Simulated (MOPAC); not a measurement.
**PM6-D3H4 run of SiSCl2F (SMILES F[Si]([S])(Cl)Cl)**

What is the vertical ionisation energy of SiSCl2F at PM6-D3H4? 

The results are computed with MOPAC 23.2.5.

8 further runs of the same task are left out: 1 that didn't finish, 7 set aside as unsound or not needed.

## Step 1: The structure to begin with

SiSCl2F: 5 atoms, total charge 0, spin state doublet. As SMILES, `F[Si]([S])(Cl)Cl`. The shape was relaxed beforehand at PM6-D3H4.

Bond lengths: F1–Si2 1.554 Å, Si2–S3 2.081 Å, Si2–Cl4 1.992 Å, Si2–Cl5 1.992 Å. Angles: F1–Si2–S3 101.2°, F1–Si2–Cl4 106.8°, F1–Si2–Cl5 106.7°, S3–Si2–Cl4 115.1°, S3–Si2–Cl5 115.1°, Cl4–Si2–Cl5 110.8°.

## Step 2: Vibrational wavenumbers at PM6-D3H4

Input file calc.mop:

```
PM6-D3H4 DOUBLET THERMO(200,600,200) FORCE AUX(PRECISION=6) THREADS=1

F[Si]([S])(Cl)Cl
F 0.742808 1 -0.858154 1 1.054822 1
Si 0.009708 1 -0.014535 1 -0.024698 1
S -1.657482 1 0.638132 1 1.036611 1
Cl -0.383232 1 -1.241881 1 -1.543275 1
Cl 1.271445 1 1.421406 1 -0.584456 1
```

Command:

```bash
$ mopac calc.mop
```

calc.out (excerpt; [...] marks lines left out):

```text
MOPAC v23.2.5
PM6-D3H4 CALCULATION RESULTS
[...]
           Empirical Formula: F Si S Cl2  =     5 atoms
      MOLECULAR POINT GROUP   :   Cs
[...]
 DIPOLE           X         Y         Z       TOTAL
 POINT-CHG.     1.140    -0.567    -0.001     1.273
 HYBRID        -0.257     1.010     0.000     1.042
 SUM            0.883     0.443    -0.001     0.988
          GRADIENT NORM =   0.03895
[...]
          ZERO POINT ENERGY       4.679 KCAL/MOL
[...]
 FREQUENCY           129.83         Si2 -- S 3         +37.5% ( 97.5%)      0.0%
[...]
 FREQUENCY           134.65         Si2 -- Cl5         +31.4% ( 90.5%)      0.2%
[...]
 FREQUENCY           424.08         Si2 -- Cl5         +31.5% ( 61.4%)     78.9%
[...]
 FREQUENCY           594.38         Si2 -- Cl4         +30.5% ( 85.6%)     83.7%
[...]
 FREQUENCY           610.24         Si2 -- S 3         +35.0% ( 91.5%)     98.0%
[...]
 FREQUENCY           718.56         F 1 -- Si2         +58.7% ( 99.2%)    100.0%
[...]
   TEMP. (K)   PARTITION FUNCTION   H.O.F.    ENTHALPY  HEAT CAPACITY ENTROPY
                                   KCAL/MOL   CAL/MOLE    CAL/K/MOL  CAL/K/MOL
 298.00  VIB.     0.2168D+02                  2289.0578    13.5287    13.7950
         ROT.     0.4019D+06                   888.2803     2.9808    28.6234
         INT.     0.8713D+07                  3177.3381    16.5095    42.4184
         TRA.     0.1777D+28                  1480.4672     4.9680    40.9254
         TOT.                     -154.845    4657.8053    21.4776    83.3438
 200.00  VIB.     0.5842D+01                  1083.7526    10.8107     8.9265
         ROT.     0.2209D+06                   596.1613     2.9808    27.4347
[...]
           FORCE CONSTANT IN CARTESIAN COORDINATES (Millidynes/A)
    ATOM   CHEMICAL       X               Y               Z
   NUMBER   SYMBOL  FORCE CONSTANT  FORCE CONSTANT  FORCE CONSTANT
      1       F        3.466727        0.335917        0.387333
      2      Si        4.247201        4.230141        4.043269
      3       S        0.256690        2.647920        0.162846
      4      Cl        0.485263        0.823797        1.941706
      5      Cl        0.482817        0.806686        1.961261
[...]
 * JOB ENDED NORMALLY *
[...]
```

It took 1.9 s on 1 thread of Arm Neoverse N1, shared host.

## Step 3: The singlet cation: the energy at PM6-D3H4

Input file mol.mop:

```
PM6-D3H4 1SCF DISP CHARGE=1 AUX(PRECISION=6) T=10M THREADS=1
energy of Cl2FSSi

F 0.742808 1 -0.858154 1 1.054822 1
Si 0.009708 1 -0.014535 1 -0.024698 1
S -1.657482 1 0.638132 1 1.036611 1
Cl -0.383232 1 -1.241881 1 -1.543275 1
Cl 1.271445 1 1.421406 1 -0.584456 1
```

Command:

```bash
$ mopac mol.mop
```

mol.out (excerpt; [...] marks lines left out):

```text
MOPAC v23.2.5
PM6-D3H4 CALCULATION RESULTS
[...]
           Empirical Formula: F Si S Cl2  =     5 atoms
      MOLECULAR POINT GROUP   :   Cs
[...]
     SCF FIELD WAS ACHIEVED
[...]
                              SUM =         89.42833 KCAL/MOL = FINAL HEAT OF FORMATION
          TOTAL ENERGY            =      -1221.17912 EV
          ELECTRONIC ENERGY       =      -2973.51320 EV
          CORE-CORE REPULSION     =       1752.33408 EV
          COSMO AREA              =        136.15 SQUARE ANGSTROMS
          COSMO VOLUME            =        129.49 CUBIC ANGSTROMS
          IONIZATION POTENTIAL    =         15.527011 EV
          HOMO LUMO ENERGIES (EV) =        -15.527-10.174
          NO. OF FILLED LEVELS    =         15
          MOLECULAR WEIGHT        =        150.0499         POINT GROUP:  Cs
[...]
                             CARTESIAN COORDINATES
   1    F        0.742808000    -0.858154000     1.054822000
   2   Si        0.009708000    -0.014535000    -0.024698000
   3    S       -1.657482000     0.638132000     1.036611000
   4   Cl       -0.383232000    -1.241881000    -1.543275000
   5   Cl        1.271445000     1.421406000    -0.584456000
           Empirical Formula: F Si S Cl2  =     5 atoms
      MOLECULAR POINT GROUP   :   Cs
[...]
              NET ATOMIC CHARGES AND DIPOLE CONTRIBUTIONS
  ATOM NO.   TYPE          CHARGE      No. of ELECS.   s-Pop       p-Pop       d-Pop
    1          F          -0.257723        7.2577     1.92790     5.32982
    2         Si           0.722449        3.2776     0.93065     1.15627     1.19064
    3          S           0.552462        5.4475     1.93110     3.36036     0.15609
    4         Cl          -0.008532        7.0085     1.99318     5.01248     0.00287
    5         Cl          -0.008656        7.0087     1.99318     5.01261     0.00287
 DIPOLE           X         Y         Z       TOTAL
 POINT-CHG.    -5.089     2.373     2.178     6.023
 HYBRID        -1.025     0.184     1.255     1.631
 SUM           -6.114     2.558     3.434     7.464
[...]
 * JOB ENDED NORMALLY *
[...]
```

Run time: 0.06 s. Hardware: 1 thread of Arm Neoverse N1, shared host.

## Step 4: Summary of results

At PM6-D3H4:

| quantity | value |
| --- | --- |
| run 2, PM6-D3H4: heat of formation | -154.8 kcal/mol |
| run 2, PM6-D3H4: lowest harmonic wavenumber | 130 cm⁻¹ |
| run 2, PM6-D3H4: highest harmonic wavenumber | 719 cm⁻¹ |
| run 2, PM6-D3H4: zero-point energy | 19.6 kJ/mol |
| singlet cation: total energy | -44.87750 Eh |
| singlet cation: HOMO energy | -15.53 eV |
| singlet cation: LUMO energy | -10.17 eV |
| singlet cation: HOMO–LUMO gap | 5.35 eV |
| singlet cation: dispersion energy | -0.34 kJ/mol |
| singlet cation: heat of formation | 89.4 kcal/mol |
| vertical ionisation energy (to the singlet cation) | 10.593 eV |

In words: The vertical ionisation energy comes to 10.59 eV (1022 kJ/mol). Only the singlet of the ionised species was computed; a triplet could lie lower. All 9 modes (run 2, PM6-D3H4) are real, so the shape is a minimum at this level.
